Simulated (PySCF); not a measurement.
# InI⁻: changing the method, part 2 of 3

PySCF 2.14.0; each run moves one setting of the base script, with the edits that it forces. The steps go on from the part before.

## 5. Geometry optimisation

Run 3 changes step after the SCF: mp2 → optimize.

Contents of input.py:

```python
from pyscf import gto, scf
from pyscf.geomopt.geometric_solver import optimize

mol = gto.M(
    atom='In 0 0 0; I 0 0 2.66',
    basis='sbkjc',
    ecp={'In': 'sbkjc', 'I': 'sbkjc'},
    charge=-1,
    spin=1,
    verbose=4,
)
mf = scf.UHF(mol)
mf.kernel()
mol_eq = optimize(mf, maxsteps=30)
print('optimised geometry (angstrom)')
print(mol_eq.tostring('raw'))
print('orbital energies (hartree):', [e[max(0, n-3):n+3].round(4) for e, n in zip(mf.mo_energy, mol.nelec)])
```

Started as:

```sh
$ OMP_NUM_THREADS=1 python input.py
```

Log:

```text
PySCF version 2.14.0

[INPUT] verbose = 4
[INPUT] num. atoms = 2
[INPUT] num. electrons = 29
[INPUT] charge = -1
[INPUT] spin (= nelec alpha-beta = 2S) = 1
[INPUT] symmetry False subgroup None
[INPUT] Mole.unit = angstrom
[INPUT] Symbol           X                Y                Z      unit          X                Y                Z       unit  Magmom
[INPUT]  1 In     0.000000000000   0.000000000000   0.000000000000 AA    0.000000000000   0.000000000000   0.000000000000 Bohr   0.0
[INPUT]  2 I      0.000000000000   0.000000000000   2.660000000000 AA    0.000000000000   0.000000000000   5.026671491343 Bohr   0.0

nuclear repulsion = 29.2440037613684
number of shells = 15
number of NR pGTOs = 77
number of NR cGTOs = 39
basis = sbkjc
ecp = {'In': 'sbkjc', 'I': 'sbkjc'}

******** <class 'pyscf.scf.uhf.UHF'> ********
method = UHF
initial guess = minao
damping factor = 0
level_shift factor = 0
DIIS = <class 'pyscf.scf.diis.CDIIS'>
diis_start_cycle = 1
diis_space = 8
diis_damp = 0
SCF conv_tol = 1e-09
SCF conv_tol_grad = None
SCF max_cycles = 50
direct_scf = True
direct_scf_tol = 1e-13
number electrons alpha = 15  beta = 14
Set gradient conv threshold to 3.16228e-05
init E= -168.632556313703

[... the frontier-level lines of each cycle are left out ...]

cycle= 1 E= -189.468577554921  delta_E= -20.8  |g|= 5.36  |ddm|= 5.88
cycle= 2 E= -189.743469198734  delta_E= -0.275  |g|= 5.02  |ddm|= 7.48
cycle= 3 E= -198.960270698149  delta_E= -9.22  |g|= 0.742  |ddm|= 9.26
cycle= 4 E= -199.240417560573  delta_E= -0.28  |g|= 0.525  |ddm|= 7.77
cycle= 5 E= -199.511109511793  delta_E= -0.271  |g|= 0.113  |ddm|= 0.866
cycle= 6 E= -199.525678618201  delta_E= -0.0146  |g|= 0.0162  |ddm|= 0.336
cycle= 7 E= -199.52617536592  delta_E= -0.000497  |g|= 0.00617  |ddm|= 0.0706
cycle= 8 E= -199.52630325852  delta_E= -0.000128  |g|= 0.00311  |ddm|= 0.0442
cycle= 9 E= -199.526356518187  delta_E= -5.33e-05  |g|= 0.00131  |ddm|= 0.0369
cycle= 10 E= -199.526367165483  delta_E= -1.06e-05  |g|= 0.000316  |ddm|= 0.0213
cycle= 11 E= -199.526367616118  delta_E= -4.51e-07  |g|= 8.63e-05  |ddm|= 0.00434
cycle= 12 E= -199.526367638303  delta_E= -2.22e-08  |g|= 2.44e-05  |ddm|= 0.000696
cycle= 13 E= -199.526367639773  delta_E= -1.47e-09  |g|= 5.58e-06  |ddm|= 0.000128
cycle= 14 E= -199.526367639852  delta_E= -7.96e-11  |g|= 1.2e-06  |ddm|= 2.63e-05
Extra cycle  E= -199.526367639855  delta_E= -2.7e-12  |g|= 5.62e-07  |ddm|= 4.51e-06
converged SCF energy = -199.526367639855  <S^2> = 0.76014707  2S+1 = 2.0101215
Create scanner for <class 'pyscf.grad.uhf.Gradients'>
Create scanner for <class 'pyscf.scf.uhf.UHF'>
input.py

Current date and time:

#|     Arguments passed to driver run_optimizer():      |#
logIni                    <dir>
maxiter                   30
----------------------------------------------------------
Custom engine selected.
Bonds will be generated from interatomic distances less than 1.20 times sum of covalent radii
6 internal coordinates being used (instead of 6 Cartesians)
Internal coordinate system (atoms numbered from 1):
Distance 1-2
Translation-X 1-2
Translation-Y 1-2
Translation-Z 1-2
Rotation-A 1-2
Rotation-B 1-2
Rotation-C 1-2
> ===== Optimization Info: ====
> Job type: Energy minimization
> Maximum number of optimization cycles: 30
> Initial / maximum trust radius (Angstrom): 0.100 / 0.300
> Convergence Criteria:
> Will converge when all 5 criteria are reached:
>  |Delta-E| < 1.00e-06
>  RMS-Grad  < 3.00e-04
>  Max-Grad  < 4.50e-04
>  RMS-Disp  < 1.20e-03
>  Max-Disp  < 1.80e-03
> === End Optimization Info ===

Geometry optimization cycle 1
Cartesian coordinates (Angstrom)
 Atom        New coordinates             dX        dY        dZ
  In   0.000000   0.000000   0.000000    0.000000  0.000000  0.000000
   I   0.000000   0.000000   2.660000    0.000000  0.000000  0.000000

WARN: Mole.unit (angstrom) is changed to Bohr

New geometry
   1 In     0.000000000000   0.000000000000   0.000000000000 AA    0.000000000000   0.000000000000   0.000000000000 Bohr
   2 I      0.000000000000   0.000000000000   2.660000000000 AA    0.000000000000   0.000000000000   5.026671491343 Bohr

******** <class 'pyscf.scf.hf.UHF_Scanner'> ********
method = UHF_Scanner
initial guess = minao
damping factor = 0
level_shift factor = 0
DIIS = <class 'pyscf.scf.diis.CDIIS'>
diis_start_cycle = 1
diis_space = 8
diis_damp = 0
SCF conv_tol = 1e-09
SCF conv_tol_grad = None
SCF max_cycles = 50
direct_scf = True
direct_scf_tol = 1e-13
number electrons alpha = 15  beta = 14
Set gradient conv threshold to 3.16228e-05
init E= -199.526367639855
cycle= 1 E= -199.526367639856  delta_E= -7.67e-13  |g|= 2.79e-07  |ddm|= 2.09e-06
Extra cycle  E= -199.526367639856  delta_E= -2.84e-14  |g|= 1.43e-07  |ddm|= 1.01e-06
converged SCF energy = -199.526367639856  <S^2> = 0.76014703  2S+1 = 2.0101214

******** <class 'pyscf.grad.rhf.Gradients_Scanner'> for <class 'pyscf.scf.hf.UHF_Scanner'> ********
unit = Eh/Bohr
--------------- UHF_Scanner gradients ---------------
         x                y                z
0 In     0.0000000000    -0.0000000000     0.0611157142
1 I    -0.0000000000     0.0000000000    -0.0611157142
----------------------------------------------
cycle 1: E = -199.52636764  dE = -199.526  norm(grad) = 0.0864307
Step    0 : Gradient = 6.112e-02/6.112e-02 (rms/max) Energy = -199.5263676399
Hessian Eigenvalues: 5.00000e-02 5.00000e-02 5.00000e-02 ... 5.00000e-02 5.00000e-02 6.69513e-02

Geometry optimization cycle 2
Cartesian coordinates (Angstrom)
 Atom        New coordinates             dX        dY        dZ
  In  -0.000000   0.000000  -0.100000   -0.000000  0.000000 -0.100000
   I   0.000000  -0.000000   2.760000    0.000000 -0.000000  0.100000
New geometry
   1 In    -0.000000000000   0.000000000000  -0.100000000003 AA   -0.000000000000   0.000000000000  -0.188972612463 Bohr
   2 I      0.000000000000  -0.000000000000   2.760000000003 AA    0.000000000000  -0.000000000000   5.215644103806 Bohr

******** <class 'pyscf.scf.hf.UHF_Scanner'> ********
method = UHF_Scanner
initial guess = minao
damping factor = 0
level_shift factor = 0
DIIS = <class 'pyscf.scf.diis.CDIIS'>
diis_start_cycle = 1
diis_space = 8
diis_damp = 0
SCF conv_tol = 1e-09
SCF conv_tol_grad = None
SCF max_cycles = 50
direct_scf = True
direct_scf_tol = 1e-13
number electrons alpha = 15  beta = 14
Set gradient conv threshold to 3.16228e-05
init E= -199.520716439653
cycle= 1 E= -199.542247773466  delta_E= -0.0215  |g|= 0.0172  |ddm|= 0.158
cycle= 2 E= -199.54246914965  delta_E= -0.000221  |g|= 0.00719  |ddm|= 0.051
cycle= 3 E= -199.542487062967  delta_E= -1.79e-05  |g|= 0.00155  |ddm|= 0.00716
cycle= 4 E= -199.542489447883  delta_E= -2.38e-06  |g|= 0.000518  |ddm|= 0.00434
cycle= 5 E= -199.542490143248  delta_E= -6.95e-07  |g|= 0.000215  |ddm|= 0.00262
cycle= 6 E= -199.542490357281  delta_E= -2.14e-07  |g|= 0.000119  |ddm|= 0.00157
cycle= 7 E= -199.542490452511  delta_E= -9.52e-08  |g|= 3.63e-05  |ddm|= 0.00149
cycle= 8 E= -199.542490460739  delta_E= -8.23e-09  |g|= 5.25e-06  |ddm|= 0.000532
cycle= 9 E= -199.542490460832  delta_E= -9.25e-11  |g|= 1.27e-06  |ddm|= 4.22e-05
Extra cycle  E= -199.542490460835  delta_E= -3.55e-12  |g|= 6.62e-07  |ddm|= 3.99e-06
converged SCF energy = -199.542490460835  <S^2> = 0.75958133  2S+1 = 2.0095585

******** <class 'pyscf.grad.rhf.Gradients_Scanner'> for <class 'pyscf.scf.hf.UHF_Scanner'> ********
unit = Eh/Bohr
--------------- UHF_Scanner gradients ---------------
         x                y                z
0 In     0.0000000000    -0.0000000000     0.0278183981
1 I    -0.0000000000     0.0000000000    -0.0278183981
----------------------------------------------
cycle 2: E = -199.542490461  dE = -0.0161228  norm(grad) = 0.0393412
Step    1 : Displace = 1.000e-01/1.000e-01 (rms/max) Trust = 1.000e-01 (=) Grad = 2.782e-02/2.782e-02 (rms/max) E (change) = -199.5424904608 (-1.612e-02) Quality = 0.880
Hessian Eigenvalues: 5.00000e-02 5.00000e-02 5.00000e-02 ... 5.00000e-02 5.00000e-02 8.81009e-02

Geometry optimization cycle 3
Cartesian coordinates (Angstrom)
 Atom        New coordinates             dX        dY        dZ
  In   0.000000   0.000000  -0.183545    0.000000  0.000000 -0.083545
   I  -0.000000  -0.000000   2.843545   -0.000000 -0.000000  0.083545
New geometry
   1 In     0.000000000000   0.000000000000  -0.183545466682 AA    0.000000000000   0.000000000000  -0.346850663434 Bohr
   2 I     -0.000000000000  -0.000000000000   2.843545466682 AA   -0.000000000000  -0.000000000000   5.373522154778 Bohr

******** <class 'pyscf.scf.hf.UHF_Scanner'> ********
method = UHF_Scanner
initial guess = minao
damping factor = 0
level_shift factor = 0
DIIS = <class 'pyscf.scf.diis.CDIIS'>
diis_start_cycle = 1
diis_space = 8
diis_damp = 0
SCF conv_tol = 1e-09
SCF conv_tol_grad = None
SCF max_cycles = 50
direct_scf = True
direct_scf_tol = 1e-13
number electrons alpha = 15  beta = 14
Set gradient conv threshold to 3.16228e-05
init E= -199.533527959107
cycle= 1 E= -199.548559309841  delta_E= -0.015  |g|= 0.0115  |ddm|= 0.108
cycle= 2 E= -199.548668832885  delta_E= -0.00011  |g|= 0.00414  |ddm|= 0.033
cycle= 3 E= -199.548676376556  delta_E= -7.54e-06  |g|= 0.00114  |ddm|= 0.00472
cycle= 4 E= -199.548677606554  delta_E= -1.23e-06  |g|= 0.000387  |ddm|= 0.0029
cycle= 5 E= -199.548678003721  delta_E= -3.97e-07  |g|= 0.000166  |ddm|= 0.00181
cycle= 6 E= -199.548678135542  delta_E= -1.32e-07  |g|= 9.44e-05  |ddm|= 0.00106
cycle= 7 E= -199.548678199181  delta_E= -6.36e-08  |g|= 2.99e-05  |ddm|= 0.00105
cycle= 8 E= -199.548678205177  delta_E= -6e-09  |g|= 4.36e-06  |ddm|= 0.000399
cycle= 9 E= -199.548678205239  delta_E= -6.18e-11  |g|= 9.94e-07  |ddm|= 3.13e-05
Extra cycle  E= -199.548678205241  delta_E= -2.36e-12  |g|= 5.03e-07  |ddm|= 3.14e-06
converged SCF energy = -199.548678205241  <S^2> = 0.7591306  2S+1 = 2.0091099

[... 18 lines left out ...]
   2 I     -0.000000000000  -0.000000000000   2.914532705869 AA   -0.000000000000  -0.000000000000   5.507668595180 Bohr

******** <class 'pyscf.scf.hf.UHF_Scanner'> ********
method = UHF_Scanner
initial guess = minao
damping factor = 0
level_shift factor = 0
DIIS = <class 'pyscf.scf.diis.CDIIS'>
diis_start_cycle = 1
diis_space = 8
diis_damp = 0
SCF conv_tol = 1e-09
SCF conv_tol_grad = None
SCF max_cycles = 50
direct_scf = True
direct_scf_tol = 1e-13
number electrons alpha = 15  beta = 14
Set gradient conv threshold to 3.16228e-05
init E= -199.540374269352
cycle= 1 E= -199.550954174408  delta_E= -0.0106  |g|= 0.00812  |ddm|= 0.0779
cycle= 2 E= -199.551011477842  delta_E= -5.73e-05  |g|= 0.00259  |ddm|= 0.0227
cycle= 3 E= -199.551015115852  delta_E= -3.64e-06  |g|= 0.000821  |ddm|= 0.00331
cycle= 4 E= -199.551015763884  delta_E= -6.48e-07  |g|= 0.000287  |ddm|= 0.00201
cycle= 5 E= -199.551015983387  delta_E= -2.2e-07  |g|= 0.000124  |ddm|= 0.00126
cycle= 6 E= -199.551016058648  delta_E= -7.53e-08  |g|= 7.28e-05  |ddm|= 0.000718
cycle= 7 E= -199.55101609769  delta_E= -3.9e-08  |g|= 2.42e-05  |ddm|= 0.000731
cycle= 8 E= -199.551016101875  delta_E= -4.19e-09  |g|= 3.59e-06  |ddm|= 0.000305
cycle= 9 E= -199.551016101918  delta_E= -4.28e-11  |g|= 7.96e-07  |ddm|= 2.51e-05
Extra cycle  E= -199.55101610192  delta_E= -1.59e-12  |g|= 4.03e-07  |ddm|= 2.56e-06
converged SCF energy = -199.55101610192  <S^2> = 0.75879695  2S+1 = 2.0087777

******** <class 'pyscf.grad.rhf.Gradients_Scanner'> for <class 'pyscf.scf.hf.UHF_Scanner'> ********
unit = Eh/Bohr
--------------- UHF_Scanner gradients ---------------
         x                y                z
0 In    -0.0000000000    -0.0000000000     0.0052620308
1 I     0.0000000000     0.0000000000    -0.0052620308
----------------------------------------------
cycle 4: E = -199.551016102  dE = -0.0023379  norm(grad) = 0.00744164
Step    3 : Displace = 7.099e-02/7.099e-02 (rms/max) Trust = 2.000e-01 (+) Grad = 5.262e-03/5.262e-03 (rms/max) E (change) = -199.5510161019 (-2.338e-03) Quality = 1.364
Hessian Eigenvalues: 2.80172e-02 5.00000e-02 5.00000e-02 ... 5.00000e-02 5.00000e-02 5.00000e-02

Geometry optimization cycle 5
Cartesian coordinates (Angstrom)
 Atom        New coordinates             dX        dY        dZ
  In   0.000000   0.000000  -0.304226    0.000000  0.000000 -0.049693
   I  -0.000000  -0.000000   2.964226   -0.000000 -0.000000  0.049693
New geometry
   1 In     0.000000000000   0.000000000000  -0.304226160644 AA    0.000000000000   0.000000000000  -0.574904123545 Bohr
   2 I     -0.000000000000  -0.000000000000   2.964226160644 AA   -0.000000000000  -0.000000000000   5.601575614888 Bohr

******** <class 'pyscf.scf.hf.UHF_Scanner'> ********
method = UHF_Scanner
initial guess = minao
damping factor = 0
level_shift factor = 0
DIIS = <class 'pyscf.scf.diis.CDIIS'>
diis_s
[...]
00  -0.330795747500 AA    0.000000000000  -0.000000000000  -0.625113365945 Bohr
   2 I     -0.000000000000   0.000000000000   2.990795747500 AA   -0.000000000000   0.000000000000   5.651784857288 Bohr

******** <class 'pyscf.scf.hf.UHF_Scanner'> ********
method = UHF_Scanner
initial guess = minao
damping factor = 0
level_shift factor = 0
DIIS = <class 'pyscf.scf.diis.CDIIS'>
diis_start_cycle = 1
diis_space = 8
diis_damp = 0
SCF conv_tol = 1e-09
SCF conv_tol_grad = None
SCF max_cycles = 50
direct_scf = True
direct_scf_tol = 1e-13
number electrons alpha = 15  beta = 14
Set gradient conv threshold to 3.16228e-05
init E= -199.548540443341
cycle= 1 E= -199.551770045487  delta_E= -0.00323  |g|= 0.00239  |ddm|= 0.0237
cycle= 2 E= -199.551775232528  delta_E= -5.19e-06  |g|= 0.000639  |ddm|= 0.00644
cycle= 3 E= -199.551775541073  delta_E= -3.09e-07  |g|= 0.000234  |ddm|= 0.000992
cycle= 4 E= -199.55177559857  delta_E= -5.75e-08  |g|= 8.81e-05  |ddm|= 0.000573
cycle= 5 E= -199.551775618562  delta_E= -2e-08  |g|= 3.75e-05  |ddm|= 0.000362
cycle= 6 E= -199.551775625274  delta_E= -6.71e-09  |g|= 2.25e-05  |ddm|= 0.000192
cycle= 7 E= -199.551775629054  delta_E= -3.78e-09  |g|= 8.14e-06  |ddm|= 0.000202
cycle= 8 E= -199.551775629561  delta_E= -5.07e-10  |g|= 1.28e-06  |ddm|= 9.8e-05
Extra cycle  E= -199.551775629565  delta_E= -4.01e-12  |g|= 6.9e-07  |ddm|= 4.27e-06
converged SCF energy = -199.551775629565  <S^2> = 0.75849298  2S+1 = 2.008475

******** <class 'pyscf.grad.rhf.Gradients_Scanner'> for <class 'pyscf.scf.hf.UHF_Scanner'> ********
unit = Eh/Bohr
--------------- UHF_Scanner gradients ---------------
         x                y                z
0 In     0.0000000000    -0.0000000000     0.0004471998
1 I    -0.0000000000     0.0000000000    -0.0004471998
----------------------------------------------
cycle 6: E = -199.55177563  dE = -0.000112232  norm(grad) = 0.000632436
Step    5 : Displace = 2.657e-02/2.657e-02 (rms/max) Trust = 3.000e-01 (+) Grad = 4.472e-04/4.472e-04 (rms/max) E (change) = -199.5517756296 (-1.122e-04) Quality = 1.219
Hessian Eigenvalues: 1.38028e-02 5.00000e-02 5.00000e-02 ... 5.00000e-02 5.00000e-02 5.00000e-02

Geometry optimization cycle 7
Cartesian coordinates (Angstrom)
 Atom        New coordinates             dX        dY        dZ
  In   0.000000  -0.000000  -0.339368    0.000000  0.000000 -0.008572
   I  -0.000000   0.000000   2.999368   -0.000000 -0.000000  0.008572
New geometry
   1 In     0.000000000000  -0.000000000000  -0.339368185483 AA    0.000000000000  -0.000000000000  -0.641312925953 Bohr
   2 I     -0.000000000000   0.000000000000   2.999368185483 AA   -0.000000000000   0.000000000000   5.667984417296 Bohr

******** <class 'pyscf.scf.hf.UHF_Scanner'> ********
method = UHF_Scanner
initial guess = minao
damping factor = 0
level_shift factor = 0
DIIS = <class 'pyscf.scf.diis.CDIIS'>
diis_start_cycle = 1
diis_space = 8
diis_damp = 0
SCF conv_tol = 1e-09
SCF conv_tol_grad = None
SCF max_cycles = 50
direct_scf = True
direct_scf_tol = 1e-13
number electrons alpha = 15  beta = 14
Set gradient conv threshold to 3.16228e-05
init E= -199.550762181528
cycle= 1 E= -199.551783164062  delta_E= -0.00102  |g|= 0.00074  |ddm|= 0.00736
cycle= 2 E= -199.551783662909  delta_E= -4.99e-07  |g|= 0.00019  |ddm|= 0.00198
cycle= 3 E= -199.551783692383  delta_E= -2.95e-08  |g|= 7.12e-05  |ddm|= 0.00031
cycle= 4 E= -199.551783697895  delta_E= -5.51e-09  |g|= 2.75e-05  |ddm|= 0.000176
cycle= 5 E= -199.551783699821  delta_E= -1.93e-09  |g|= 1.17e-05  |ddm|= 0.000111
cycle= 6 E= -199.551783700469  delta_E= -6.48e-10  |g|= 7.03e-06  |ddm|= 5.88e-05
Extra cycle  E= -199.551783700634  delta_E= -1.65e-10  |g|= 5.43e-06  |ddm|= 2.08e-05
converged SCF energy = -199.551783700634  <S^2> = 0.75846762  2S+1 = 2.0084498

******** <class 'pyscf.grad.rhf.Gradients_Scanner'> for <class 'pyscf.scf.hf.UHF_Scanner'> ********
unit = Eh/Bohr
--------------- UHF_Scanner gradients ---------------
         x                y                z
0 In     0.0000000000    -0.0000000000     0.0000551486
1 I    -0.0000000000     0.0000000000    -0.0000551486
----------------------------------------------
cycle 7: E = -199.551783701  dE = -8.07107e-06  norm(grad) = 7.7992e-05
Step    6 : Displace = 8.572e-03/8.572e-03 (rms/max) Trust = 3.000e-01 (=) Grad = 5.515e-05/5.515e-05 (rms/max) E (change) = -199.5517837006 (-8.071e-06) Quality = 1.114
Hessian Eigenvalues: 1.21007e-02 5.00000e-02 5.00000e-02 ... 5.00000e-02 5.00000e-02 5.00000e-02

Geometry optimization cycle 8
Cartesian coordinates (Angstrom)
 Atom        New coordinates             dX        dY        dZ
  In   0.000000  -0.000000  -0.340574   -0.000000  0.000000 -0.001206
   I  -0.000000   0.000000   3.000574    0.000000 -0.000000  0.001206
New geometry
   1 In     0.000000000000  -0.000000000000  -0.340574044046 AA    0.000000000000  -0.000000000000  -0.643591668383 Bohr
   2 I     -0.000000000000   0.000000000000   3.000574044046 AA   -0.000000000000   0.000000000000   5.670263159726 Bohr

******** <class 'pyscf.scf.hf.UHF_Scanner'> ********
method = UHF_Scanner
initial guess = minao
damping factor = 0
level_shift factor = 0
DIIS = <class 'pyscf.scf.diis.CDIIS'>
diis_start_cycle = 1
diis_space = 8
diis_damp = 0
SCF conv_tol = 1e-09
SCF conv_tol_grad = None
SCF max_cycles = 50
direct_scf = True
direct_scf_tol = 1e-13
number electrons alpha = 15  beta = 14
Set gradient conv threshold to 3.16228e-05
init E= -199.551640450111
cycle= 1 E= -199.551783820536  delta_E= -0.000143  |g|= 0.000103  |ddm|= 0.00103
cycle= 2 E= -199.551783830356  delta_E= -9.82e-09  |g|= 2.66e-05  |ddm|= 0.000275
cycle= 3 E= -199.551783831023  delta_E= -6.67e-10  |g|= 1.08e-05  |ddm|= 4.61e-05
Extra cycle  E= -199.5517838312  delta_E= -1.77e-10  |g|= 6.42e-06  |ddm|= 3.01e-05
converged SCF energy = -199.5517838312  <S^2> = 0.75846177  2S+1 = 2.0084439

******** <class 'pyscf.grad.rhf.Gradients_Scanner'> for <class 'pyscf.scf.hf.UHF_Scanner'> ********
unit = Eh/Bohr
--------------- UHF_Scanner gradients ---------------
         x                y                z
0 In    -0.0000000000     0.0000000000     0.0000017590
1 I     0.0000000000    -0.0000000000    -0.0000017590
----------------------------------------------
cycle 8: E = -199.551783831  dE = -1.30566e-07  norm(grad) = 2.48758e-06
Step    7 : Displace = 1.206e-03/1.206e-03 (rms/max) Trust = 3.000e-01 (=) Grad = 1.759e-06/1.759e-06 (rms/max) E (change) = -199.5517838312 (-1.306e-07) Quality = 1.039
Hessian Eigenvalues: 1.17147e-02 5.00000e-02 5.00000e-02 ... 5.00000e-02 5.00000e-02 5.00000e-02

Geometry optimization cycle 9
Cartesian coordinates (Angstrom)
 Atom        New coordinates             dX        dY        dZ
  In   0.000000  -0.000000  -0.340614    0.000000 -0.000000 -0.000040
   I  -0.000000   0.000000   3.000614   -0.000000  0.000000  0.000040
New geometry
   1 In     0.000000000000  -0.000000000000  -0.340613772462 AA    0.000000000000  -0.000000000000  -0.643666744207 Bohr
   2 I     -0.000000000000   0.000000000000   3.000613772461 AA   -0.000000000000   0.000000000000   5.670338235550 Bohr

******** <class 'pyscf.scf.hf.UHF_Scanner'> ********
method = UHF_Scanner
initial guess = minao
damping factor = 0
level_shift factor = 0
DIIS = <class 'pyscf.scf.diis.CDIIS'>
diis_start_cycle = 1
diis_space = 8
diis_damp = 0
SCF conv_tol = 1e-09
SCF conv_tol_grad = None
SCF max_cycles = 50
direct_scf = True
direct_scf_tol = 1e-13
number electrons alpha = 15  beta = 14
Set gradient conv threshold to 3.16228e-05
init E= -199.551779106896
cycle= 1 E= -199.551783831432  delta_E= -4.72e-06  |g|= 5.94e-06  |ddm|= 3.83e-05
cycle= 2 E= -199.551783831489  delta_E= -5.69e-11  |g|= 3.35e-06  |ddm|= 1.63e-05
Extra cycle  E= -199.551783831514  delta_E= -2.54e-11  |g|= 2.31e-06  |ddm|= 8.38e-06
converged SCF energy = -199.551783831514  <S^2> = 0.75845924  2S+1 = 2.0084414

******** <class 'pyscf.grad.rhf.Gradients_Scanner'> for <class 'pyscf.scf.hf.UHF_Scanner'> ********
unit = Eh/Bohr
--------------- UHF_Scanner gradients ---------------
         x                y                z
0 In    -0.0000000000     0.0000000000     0.0000003040
1 I     0.0000000000    -0.0000000000    -0.0000003040
----------------------------------------------
cycle 9: E = -199.551783832  dE = -3.1477e-10  norm(grad) = 4.29936e-07
Step    8 : Displace = 3.973e-05/3.973e-05 (rms/max) Trust = 3.000e-01 (=) Grad = 3.040e-07/3.040e-07 (rms/max) E (change) = -199.5517838315 (-3.148e-10) Quality = 2.384
Hessian Eigenvalues: 1.17147e-02 5.00000e-02 5.00000e-02 ... 5.00000e-02 5.00000e-02 5.00000e-02
Converged! =D

    #| If this code has benefited your research, please support us by citing: |#
    #| Wang, L.-P.; Song, C.C. (2016) "Geometry optimization made simple with |#
    #| translation and rotation coordinates", J. Chem, Phys. 144, 214108.     |#
    #|                                     |#
optimised geometry (angstrom)
In          0.00000000       -0.00000000       -0.34061377
I          -0.00000000        0.00000000        3.00061377
orbital energies (hartree): [array([-0.1834, -0.1206,  0.0019,  0.2274,  0.3019,  0.4991]), array([-0.183 , -0.1777, -0.0909,  0.2437,  0.281 ,  0.3152])]
```

Wall time 8.8 s (1 thread of Intel Xeon 6975P-C, shared host); peak memory 0.14 GiB.

Outcome: at the starting geometry E(SCF) = -199.526368 Eh (no change), 14 cycles, ⟨S²⟩ = 0.760, optimised bond 3.341 Å in 9 steps; the optimisation lowers the energy by 0.692 eV.

Along the way:

| step | energy from step 1 (hartree) |
| --- | --- |
| 1 | 0.000000 |
| 2 | -0.016123 |
| 3 | -0.022311 |
| 4 | -0.024648 |
| 5 | -0.025296 |
| 6 | -0.025408 |
| 7 | -0.025416 |
| 8 | -0.025416 |
| 9 | -0.025416 |

The bond:

| bond | before (Å) | after (Å) | change (Å) |
| --- | --- | --- | --- |
| In1–I2 | 2.660 | 3.341 | +0.681 |

(Part 2 of 3 ends here.)
